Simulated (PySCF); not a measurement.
**BrH5P2Si2: NMR shifts at several levels of theory**

How much do the NMR shifts of BrH5P2Si2 (`Br[SiH]1P[SiH2]P1`) depend on the level of theory, and what does each level cost?

Programs: PySCF 2.14.0, with density-fitted response routines of our own. Each step states its level of theory. These are calculated values for one molecule in the gas phase, unless marked as measured. Atoms are numbered from 0 throughout.

## 1. Starting geometry

10 atoms, charge 0, multiplicity 1; geometry from: GFN2-xTB. The atoms were then displaced at random by about 0.01 Å, so the start is not that level's minimum.

Bonds of the start (Å): Br0–Si1 2.24, Si1–P2 2.27, P2–Si3 2.32, Si3–P4 2.26, P4–Si1 2.26, Si1–H5 1.46, P2–H6 1.37, Si3–H7 1.46, Si3–H8 1.45, P4–H9 1.36.

## 2. Optimising the geometry at PBE0-D3(BJ)/def2-SVP

Job settings and geometry (Å):

```
{"job": {"xc": "PBE0", "basis": "def2-SVP", "d3": "d3bj", "grid": 1, "shake": 0.01, "kind": "geom"}, "charge": 0, "multiplicity": 1}
Br    -0.133420    -3.137980     1.211470
Si    -0.171870    -1.414610    -0.211790
P     -1.670220     0.162550     0.445790
Si     0.252880     1.452830     0.577680
P      1.709730    -0.176990     0.016680
H     -0.397810    -2.002990    -1.523770
H     -1.985150     0.519940    -0.836620
H      0.452780     1.865350     1.959030
H      0.211100     2.562230    -0.353380
H      1.782410     0.148750    -1.306150
```

Run with:

```console
$ OMP_NUM_THREADS=1 python probes_run.py task.json out
```

The driver reads the jobs from task.json and runs them one after another.

Log:

```text
step   0  E = -3837.43061935  max force = 0.030134
step   1  E = -3837.43744815  max force = 0.006614
step   2  E = -3837.43794286  max force = 0.001410
step   3  E = -3837.43806821  max force = 0.001118
step   4  E = -3837.43817715  max force = 0.001782
step   5  E = -3837.43836301  max force = 0.001944
step   6  E = -3837.43859793  max force = 0.001869
step   7  E = -3837.43887399  max force = 0.001628
step   8  E = -3837.43918722  max force = 0.001509
step   9  E = -3837.43930315  max force = 0.000898
step  10  E = -3837.43938691  max force = 0.000878
step  11  E = -3837.43943486  max force = 0.000756
step  12  E = -3837.43949896  max force = 0.000860
step  13  E = -3837.43933493  max force = 0.002449
step  14  E = -3837.43942616  max force = 0.002263
step  15  E = -3837.43963187  max force = 0.001251
step  16  E = -3837.43950889  max force = 0.001031
step  17  E = -3837.43957912  max force = 0.000835
step  18  E = -3837.43960571  max force = 0.000410
step  19  E = -3837.43963169  max force = 0.000223
optimisation converged
```

It took 5 min on 1 thread of Arm Neoverse N1, shared host; peak memory 0.52 GiB.

Relaxation path: (the energy doesn't fall at every step)

```csv
step,energy from step 0 (eV),largest force component (eV/Å)
0,0.0000,1.5496
1,-0.1858,0.3401
2,-0.1993,0.0725
3,-0.2027,0.0575
4,-0.2057,0.0916
5,-0.2107,0.1000
6,-0.2171,0.0961
7,-0.2246,0.0837
8,-0.2331,0.0776
9,-0.2363,0.0462
10,-0.2386,0.0451
11,-0.2399,0.0389
12,-0.2416,0.0442
13,-0.2372,0.1259
14,-0.2396,0.1164
15,-0.2452,0.0643
16,-0.2419,0.0530
17,-0.2438,0.0429
18,-0.2445,0.0211
19,-0.2452,0.0115
```

Distances of close pairs at the start and the end, largest changes first:

```csv
bond,before (Å),after (Å),change (Å)
P4–H9,1.364,1.436,+0.072
P2–H6,1.368,1.437,+0.069
Si3–H8,1.449,1.493,+0.044
Si3–P4,2.257,2.294,+0.037
Si1–H5,1.456,1.492,+0.036
Si3–H7,1.455,1.490,+0.035
P2–Si3,2.320,2.293,-0.027
Si1–P4,2.264,2.273,+0.009
```

The next job starts from the end point, and lists it.

```csv
at the end point,value
point group (found at 0.08 Å tolerance),Cs
"rotational constants (GHz, main isotopes)","1.836, 0.860, 0.718"
dipole moment (D),2.05
```

## 3. Nuclear shieldings: PBE0/pcSseg-1

Job settings and geometry (Å):

```
{"job": {"kind": "nmr", "xc": "PBE0", "basis": "pcSseg-1", "pop": false}, "charge": 0, "multiplicity": 1}
Br    -0.532175    -3.580409     1.068944
Si    -0.538347    -1.984996    -0.489279
P     -2.094186    -0.459385     0.159512
Si    -0.142338     0.351524     1.048329
P      1.384935    -0.806550    -0.211222
H     -0.743836    -2.624387    -1.821349
H     -1.848515     0.293297    -1.039142
H     -0.030962    -0.060620     2.476165
H     -0.005069     1.834089     0.935109
H      1.043238     0.001855    -1.348320
```

Level: GIAO PBE0/pcSseg-1 NMR shielding, non-relativistic, gas phase.

Log:

```text
coarse grid: 45344 points
cycle   1  E = -3837.7738610334  dE = -8.893e-01  |g| = 7.163e-01  |ddm| = 3.301e+00
cycle   2  E = -3837.7729689315  dE =  8.921e-04  |g| = 4.090e-01  |ddm| = 8.387e-01
cycle   3  E = -3837.7967688130  dE = -2.380e-02  |g| = 1.509e-01  |ddm| = 6.642e-01
cycle   4  E = -3837.8037479142  dE = -6.979e-03  |g| = 3.765e-02  |ddm| = 2.466e-01
cycle   5  E = -3837.8040237276  dE = -2.758e-04  |g| = 5.676e-03  |ddm| = 4.802e-02
cycle   6  E = -3837.8040325095  dE = -8.782e-06  |g| = 1.100e-03  |ddm| = 1.024e-02
final grid: 87640 points
cycle   7  E = -3837.8039949324  dE =  8.571e-08  |g| = 1.287e-03  |ddm| = 4.040e-03
cycle   8  E = -3837.8039946349  dE =  2.975e-07  |g| = 1.598e-03  |ddm| = 4.690e-03
cycle   9  E = -3837.8039954874  dE = -8.525e-07  |g| = 1.243e-04  |ddm| = 2.579e-03
cycle  10  E = -3837.8039954912  dE = -3.779e-09  |g| = 1.926e-05  |ddm| = 1.905e-04
cycle  11  E = -3837.8039954913  dE = -1.164e-10  |g| = 3.551e-06  |ddm| = 3.092e-05
converged SCF energy = -3837.8039954913

GIAO shielding tensors (ppm)
atom      isotropic    diamagn.    paramagn.     s11        s22        s33       span
  0 Br    2630.385    3123.868    -493.483   2478.854   2659.884   2752.417    273.562
  1 Si     318.190     877.321    -559.131    259.538    324.258    370.775    111.236
  2 P      480.228     966.650    -486.422    366.758    485.863    588.063    221.305
  3 Si     389.288     878.050    -488.762    364.366    380.490    423.009     58.643
  4 P      480.226     966.492    -486.266    367.134    485.549    587.994    220.859
  5 H       24.750      27.547      -2.797     20.195     23.747     30.307     10.111
  6 H       28.893      29.573      -0.680     25.633     27.027     34.019      8.386
  7 H       26.135      28.111      -1.976     23.296     24.507     30.602      7.306
  8 H       26.088      28.064      -1.976     22.778     23.395     32.092      9.314
  9 H       28.906      29.482      -0.577     25.648     27.046     34.023      8.375
```

Run time: 31 s. Hardware: 1 thread of Arm Neoverse N1, shared host; peak memory 1 GiB.

The references, computed at this level on geometries of the same kind, shield at (ppm): 1H TMS 31.27, 29Si TMS 352.0, 31P H3PO4 310.1, 79Br HBr 2584. Their shielding less the atom's gives the shift. The references are single molecules in the gas phase, so shifts against H2O, NH3, PH3, H3PO4 or CFCl3 are not on the usual liquid scales and can be off by tens of ppm. Atoms listed in one row are averaged.

```csv
atoms,environment,σ (ppm),δ (ppm)
H5,"hydrogen on a silicon bonded to Br, 2 P, in a 4-membered ring",24.75,6.52
H8,"hydrogen on a silicon bonded to 2 P, in a 4-membered ring",26.09,5.18
H7,"hydrogen on a silicon bonded to 2 P, in a 4-membered ring",26.14,5.13
"H6, H9","hydrogen on a phosphorus bonded to 2 Si, in a 4-membered ring",28.90,2.37
Br0,bromine bonded to Si,2630,-46
Si1,"silicon bonded to Br, 2 P, H, in a 4-membered ring",318.2,33.8
Si3,"silicon bonded to 2 P, 2 H, in a 4-membered ring",389.3,-37.3
"P2, P4","phosphorus bonded to 2 Si, H, in a 4-membered ring",480.2,-170.1
```

Ring of atoms Si1, P2, Si3, P4: NICS(0) -0.8, NICS(1) -1.3, NICS(1)zz 7.9 ppm (means of both faces).

## 4. Nuclear shieldings: mPW1PW91/pcSseg-1

Settings changed since step 3:

```diff
@@ -1,2 +1,2 @@
-{"job": {"kind": "nmr", "xc": "PBE0", "basis": "pcSseg-1", "pop": false}, "charge": 0, "multiplicity": 1}
+{"job": {"kind": "nmr", "xc": "mPW1PW91", "basis": "pcSseg-1", "pop": false}, "charge": 0, "multiplicity": 1}
 Br    -0.532175    -3.580409     1.068944
```

With the program's defaults for keys left out, this is: GIAO mPW1PW91/pcSseg-1 NMR shielding, non-relativistic, gas phase.

Log:

```text
coarse grid: 45344 points
cycle   1  E = -3838.8191870415  dE = -8.877e-01  |g| = 7.070e-01  |ddm| = 3.284e+00
cycle   2  E = -3838.8179474443  dE =  1.240e-03  |g| = 4.052e-01  |ddm| = 8.461e-01
cycle   3  E = -3838.8420951500  dE = -2.415e-02  |g| = 1.526e-01  |ddm| = 6.704e-01
cycle   4  E = -3838.8492359396  dE = -7.141e-03  |g| = 3.704e-02  |ddm| = 2.463e-01
cycle   5  E = -3838.8494959520  dE = -2.600e-04  |g| = 5.667e-03  |ddm| = 4.687e-02
cycle   6  E = -3838.8495048124  dE = -8.860e-06  |g| = 1.103e-03  |ddm| = 1.022e-02
final grid: 87640 points
cycle   7  E = -3838.8494578665  dE =  7.987e-08  |g| = 1.299e-03  |ddm| = 4.109e-03
cycle   8  E = -3838.8494575677  dE =  2.988e-07  |g| = 1.607e-03  |ddm| = 4.692e-03
cycle   9  E = -3838.8494584288  dE = -8.610e-07  |g| = 1.270e-04  |ddm| = 2.580e-03
cycle  10  E = -3838.8494584326  dE = -3.794e-09  |g| = 2.012e-05  |ddm| = 1.917e-04
cycle  11  E = -3838.8494584327  dE = -1.210e-10  |g| = 3.485e-06  |ddm| = 3.210e-05
converged SCF energy = -3838.8494584327

GIAO shielding tensors (ppm)
atom      isotropic    diamagn.    paramagn.     s11        s22        s33       span
  0 Br    2629.474    3124.115    -494.641   2476.960   2654.541   2756.921    279.961
  1 Si     316.249     877.493    -561.244    257.420    322.122    369.206    111.786
  2 P      476.637     966.882    -490.245    362.407    483.039    584.465    222.058
  3 Si     386.980     878.238    -491.258    362.355    378.549    420.037     57.682
  4 P      476.643     966.745    -490.102    362.783    482.741    584.405    221.622
  5 H       24.857      27.611      -2.754     20.311     23.846     30.413     10.102
  6 H       28.981      29.736      -0.755     25.720     27.120     34.104      8.384
  7 H       26.237      28.207      -1.970     23.387     24.620     30.703      7.316
  8 H       26.187      28.183      -1.996     22.890     23.489     32.182      9.292
  9 H       28.994      29.657      -0.663     25.734     27.139     34.108      8.374
```

Run time: 31 s. Hardware: 1 thread of Arm Neoverse N1, shared host; peak memory 0.9 GiB.

Key values: δ Br0 -55, Si1 34.6, Si3 -36.2, P2 -168.2, H5 6.46, H8 5.13 ppm (means over like atoms).

## 5. Nuclear shieldings: WP04/pcSseg-1

Settings changed since step 4:

```diff
@@ -1,2 +1,2 @@
-{"job": {"kind": "nmr", "xc": "mPW1PW91", "basis": "pcSseg-1", "pop": false}, "charge": 0, "multiplicity": 1}
+{"job": {"kind": "nmr", "xc": "WP04", "basis": "pcSseg-1", "pop": false}, "charge": 0, "multiplicity": 1}
 Br    -0.532175    -3.580409     1.068944
```

Method: GIAO WP04/pcSseg-1 NMR shielding, non-relativistic, gas phase.

Log:

```text
coarse grid: 45344 points
cycle   1  E = -3864.9301844066  dE = -9.075e-01  |g| = 5.419e-01  |ddm| = 3.184e+00
cycle   2  E = -3864.9113429342  dE =  1.884e-02  |g| = 4.745e-01  |ddm| = 1.345e+00
cycle   3  E = -3864.9641826082  dE = -5.284e-02  |g| = 1.707e-01  |ddm| = 9.193e-01
cycle   4  E = -3864.9712519662  dE = -7.069e-03  |g| = 4.033e-02  |ddm| = 2.455e-01
cycle   5  E = -3864.9717414054  dE = -4.894e-04  |g| = 9.354e-03  |ddm| = 7.067e-02
cycle   6  E = -3864.9717702094  dE = -2.880e-05  |g| = 1.868e-03  |ddm| = 1.539e-02
cycle   7  E = -3864.9717713438  dE = -1.134e-06  |g| = 5.320e-04  |ddm| = 3.349e-03
final grid: 87640 points
cycle   8  E = -3864.9717184860  dE = -1.501e-07  |g| = 6.019e-04  |ddm| = 4.547e-03
cycle   9  E = -3864.9717183899  dE =  9.612e-08  |g| = 7.819e-04  |ddm| = 1.998e-03
cycle  10  E = -3864.9717185973  dE = -2.074e-07  |g| = 7.888e-05  |ddm| = 1.211e-03
cycle  11  E = -3864.9717185985  dE = -1.195e-09  |g| = 1.077e-05  |ddm| = 1.113e-04
cycle  12  E = -3864.9717185985  dE = -2.001e-11  |g| = 5.714e-06  |ddm| = 2.420e-05
converged SCF energy = -3864.9717185985

GIAO shielding tensors (ppm)
atom      isotropic    diamagn.    paramagn.     s11        s22        s33       span
  0 Br    2572.380    3130.996    -558.617   2389.965   2532.739   2794.435    404.469
  1 Si     297.123     880.616    -583.494    232.661    302.583    356.124    123.464
  2 P      419.506     970.685    -551.179    283.053    442.312    533.152    250.100
  3 Si     365.494     881.951    -516.458    341.476    361.046    393.958     52.482
  4 P      419.598     970.881    -551.283    283.418    442.194    533.181    249.763
  5 H       25.856      28.182      -2.327     21.443     24.812     31.312      9.870
  6 H       29.553      31.786      -2.233     26.568     27.947     34.145      7.577
  7 H       27.258      29.510      -2.251     24.418     25.820     31.537      7.119
  8 H       27.153      29.789      -2.637     24.110     24.491     32.856      8.746
  9 H       29.566      31.893      -2.327     26.581     27.966     34.150      7.570
```

Wall time 33 s (1 thread of Arm Neoverse N1, shared host); peak memory 0.88 GiB.

This run: δ Br0 -117, Si1 41.6, Si3 -26.8, P2 -120.3, H5 5.71, H8 4.41 ppm (means over like atoms).

## 6. NMR shieldings: B97-2/pcSseg-1

Settings changed since step 5:

```diff
@@ -1,2 +1,2 @@
-{"job": {"kind": "nmr", "xc": "WP04", "basis": "pcSseg-1", "pop": false}, "charge": 0, "multiplicity": 1}
+{"job": {"kind": "nmr", "xc": "B97-2", "basis": "pcSseg-1", "pop": false}, "charge": 0, "multiplicity": 1}
 Br    -0.532175    -3.580409     1.068944
```

Level: GIAO B97-2/pcSseg-1 NMR shielding, non-relativistic, gas phase.

Log:

```text
coarse grid: 45344 points
cycle   1  E = -3839.3221065506  dE = -8.936e-01  |g| = 6.398e-01  |ddm| = 3.266e+00
cycle   2  E = -3839.3170719706  dE =  5.035e-03  |g| = 3.635e-01  |ddm| = 8.801e-01
cycle   3  E = -3839.3396396687  dE = -2.257e-02  |g| = 1.738e-01  |ddm| = 7.250e-01
cycle   4  E = -3839.3491556511  dE = -9.516e-03  |g| = 3.395e-02  |ddm| = 2.705e-01
cycle   5  E = -3839.3493475015  dE = -1.919e-04  |g| = 6.228e-03  |ddm| = 4.376e-02
cycle   6  E = -3839.3493594554  dE = -1.195e-05  |g| = 1.159e-03  |ddm| = 1.148e-02
cycle   7  E = -3839.3493598641  dE = -4.087e-07  |g| = 3.573e-04  |ddm| = 2.289e-03
final grid: 87640 points
cycle   8  E = -3839.3493061658  dE = -5.806e-08  |g| = 3.963e-04  |ddm| = 2.404e-03
cycle   9  E = -3839.3493061338  dE =  3.194e-08  |g| = 4.979e-04  |ddm| = 1.471e-03
cycle  10  E = -3839.3493062185  dE = -8.468e-08  |g| = 3.325e-05  |ddm| = 8.301e-04
cycle  11  E = -3839.3493062187  dE = -2.319e-10  |g| = 9.248e-06  |ddm| = 5.462e-05
converged SCF energy = -3839.3493062187

GIAO shielding tensors (ppm)
atom      isotropic    diamagn.    paramagn.     s11        s22        s33       span
  0 Br    2622.342    3125.194    -502.852   2467.966   2640.346   2758.715    290.750
  1 Si     324.058     877.589    -553.532    265.989    329.334    376.850    110.862
  2 P      480.838     967.157    -486.318    370.026    487.408    585.081    215.055
  3 Si     392.986     878.390    -485.404    369.512    384.977    424.470     54.958
  4 P      480.845     967.036    -486.191    370.381    487.126    585.028    214.647
  5 H       24.969      27.694      -2.724     20.443     23.950     30.515     10.072
  6 H       29.057      29.900      -0.844     25.811     27.212     34.148      8.338
  7 H       26.365      28.369      -2.004     23.532     24.756     30.807      7.275
  8 H       26.304      28.370      -2.066     23.027     23.623     32.262      9.235
  9 H       29.069      29.836      -0.767     25.825     27.231     34.153      8.328
```

Wall time 30 s (1 thread of Arm Neoverse N1, shared host); peak memory 0.88 GiB.

Key values: δ Br0 -60, Si1 33.3, Si3 -35.6, P2 -164.7, H5 6.41, H8 5.07 ppm (means over like atoms).

## 7. Shielding tensors: BHandHLYP/pcSseg-1

Settings changed since step 6:

```diff
@@ -1,2 +1,2 @@
-{"job": {"kind": "nmr", "xc": "B97-2", "basis": "pcSseg-1", "pop": false}, "charge": 0, "multiplicity": 1}
+{"job": {"kind": "nmr", "xc": "BHandHLYP", "basis": "pcSseg-1", "pop": false}, "charge": 0, "multiplicity": 1}
 Br    -0.532175    -3.580409     1.068944
```

With the program's defaults for keys left out, this is: GIAO BHandHLYP/pcSseg-1 NMR shielding, non-relativistic, gas phase.

Log:

```text
coarse grid: 45344 points
cycle   1  E = -3838.5215450084  dE = -8.662e-01  |g| = 6.309e-01  |ddm| = 3.199e+00
cycle   2  E = -3838.5389899222  dE = -1.744e-02  |g| = 3.306e-01  |ddm| = 8.156e-01
cycle   3  E = -3838.5611698219  dE = -2.218e-02  |g| = 9.930e-02  |ddm| = 5.330e-01
cycle   4  E = -3838.5641498702  dE = -2.980e-03  |g| = 2.245e-02  |ddm| = 1.449e-01
cycle   5  E = -3838.5642478932  dE = -9.802e-05  |g| = 3.989e-03  |ddm| = 3.018e-02
cycle   6  E = -3838.5642525219  dE = -4.629e-06  |g| = 1.014e-03  |ddm| = 8.685e-03
final grid: 87640 points
cycle   7  E = -3838.5642234453  dE = -2.035e-07  |g| = 8.859e-04  |ddm| = 3.321e-03
cycle   8  E = -3838.5642234871  dE = -4.180e-08  |g| = 8.356e-04  |ddm| = 2.363e-03
cycle   9  E = -3838.5642236475  dE = -1.604e-07  |g| = 5.005e-05  |ddm| = 1.092e-03
cycle  10  E = -3838.5642236482  dE = -7.258e-10  |g| = 1.745e-05  |ddm| = 9.483e-05
converged SCF energy = -3838.5642236482

GIAO shielding tensors (ppm)
atom      isotropic    diamagn.    paramagn.     s11        s22        s33       span
  0 Br    2676.598    3124.626    -448.029   2527.972   2691.354   2810.467    282.496
  1 Si     323.913     876.449    -552.537    271.817    330.197    369.723     97.906
  2 P      483.462     966.806    -483.344    373.892    491.451    585.042    211.150
  3 Si     391.858     877.446    -485.589    365.769    386.978    422.827     57.058
  4 P      483.480     966.613    -483.133    374.225    491.227    584.987    210.762
  5 H       25.343      27.765      -2.422     20.760     24.246     31.022     10.262
  6 H       29.488      30.557      -1.070     26.095     27.489     34.878      8.783
  7 H       26.601      28.560      -1.959     23.662     24.919     31.221      7.558
  8 H       26.564      28.577      -2.012     23.205     23.806     32.682      9.477
  9 H       29.501      30.451      -0.950     26.110     27.509     34.883      8.773
```

Run time: 29 s. Hardware: 1 thread of Arm Neoverse N1, shared host; peak memory 0.88 GiB.

Key values: δ Br0 -94, Si1 34.5, Si3 -33.4, P2 -166.3, H5 6.10, H8 4.88 ppm (means over like atoms).

## 8. NMR shieldings: CAM-B3LYP/pcSseg-1

Settings changed since step 7:

```diff
@@ -1,2 +1,2 @@
-{"job": {"kind": "nmr", "xc": "BHandHLYP", "basis": "pcSseg-1", "pop": false}, "charge": 0, "multiplicity": 1}
+{"job": {"kind": "nmr", "xc": "CAM-B3LYP", "basis": "pcSseg-1", "pop": false}, "charge": 0, "multiplicity": 1}
 Br    -0.532175    -3.580409     1.068944
```

Level: GIAO CAM-B3LYP/pcSseg-1 NMR shielding, non-relativistic, gas phase.

Log:

```text
coarse grid: 45344 points
cycle   1  E = -3838.6979129943  dE = -8.658e-01  |g| = 7.583e-01  |ddm| = 3.201e+00
cycle   2  E = -3838.7164138308  dE = -1.850e-02  |g| = 4.157e-01  |ddm| = 8.885e-01
cycle   3  E = -3838.7452321554  dE = -2.882e-02  |g| = 1.017e-01  |ddm| = 5.599e-01
cycle   4  E = -3838.7480845143  dE = -2.852e-03  |g| = 2.580e-02  |ddm| = 1.442e-01
cycle   5  E = -3838.7482105463  dE = -1.260e-04  |g| = 4.353e-03  |ddm| = 3.246e-02
cycle   6  E = -3838.7482161090  dE = -5.563e-06  |g| = 1.233e-03  |ddm| = 9.739e-03
final grid: 87640 points
cycle   7  E = -3838.7481646668  dE = -3.053e-07  |g| = 1.186e-03  |ddm| = 4.040e-03
cycle   8  E = -3838.7481647131  dE = -4.639e-08  |g| = 1.220e-03  |ddm| = 2.701e-03
cycle   9  E = -3838.7481649250  dE = -2.119e-07  |g| = 6.036e-05  |ddm| = 1.229e-03
cycle  10  E = -3838.7481649264  dE = -1.376e-09  |g| = 2.214e-05  |ddm| = 1.504e-04
cycle  11  E = -3838.7481649266  dE = -2.510e-10  |g| = 1.038e-05  |ddm| = 7.299e-05
converged SCF energy = -3838.7481649266

GIAO shielding tensors (ppm)
atom      isotropic    diamagn.    paramagn.     s11        s22        s33       span
  0 Br    2637.083    3124.242    -487.158   2476.317   2653.612   2781.322    305.005
  1 Si     307.089     877.407    -570.318    249.923    313.702    357.641    107.717
  2 P      465.822     967.268    -501.446    348.133    475.991    573.343    225.210
  3 Si     379.304     878.569    -499.265    350.814    373.591    413.507     62.694
  4 P      465.838     967.166    -501.328    348.503    475.755    573.257    224.754
  5 H       25.096      27.669      -2.573     20.572     24.081     30.635     10.063
  6 H       29.240      30.651      -1.411     26.000     27.340     34.379      8.378
  7 H       26.381      28.563      -2.182     23.540     24.723     30.880      7.341
  8 H       26.353      28.596      -2.243     23.043     23.670     32.347      9.304
  9 H       29.253      30.567      -1.315     26.015     27.359     34.384      8.368
```

Wall time 42 s (1 thread of Arm Neoverse N1, shared host); peak memory 0.96 GiB.

This run: δ Br0 -73, Si1 36.3, Si3 -35.9, P2 -166.7, H5 6.23, H8 4.97 ppm (means over like atoms).

(Continued in part 2 of 2.)
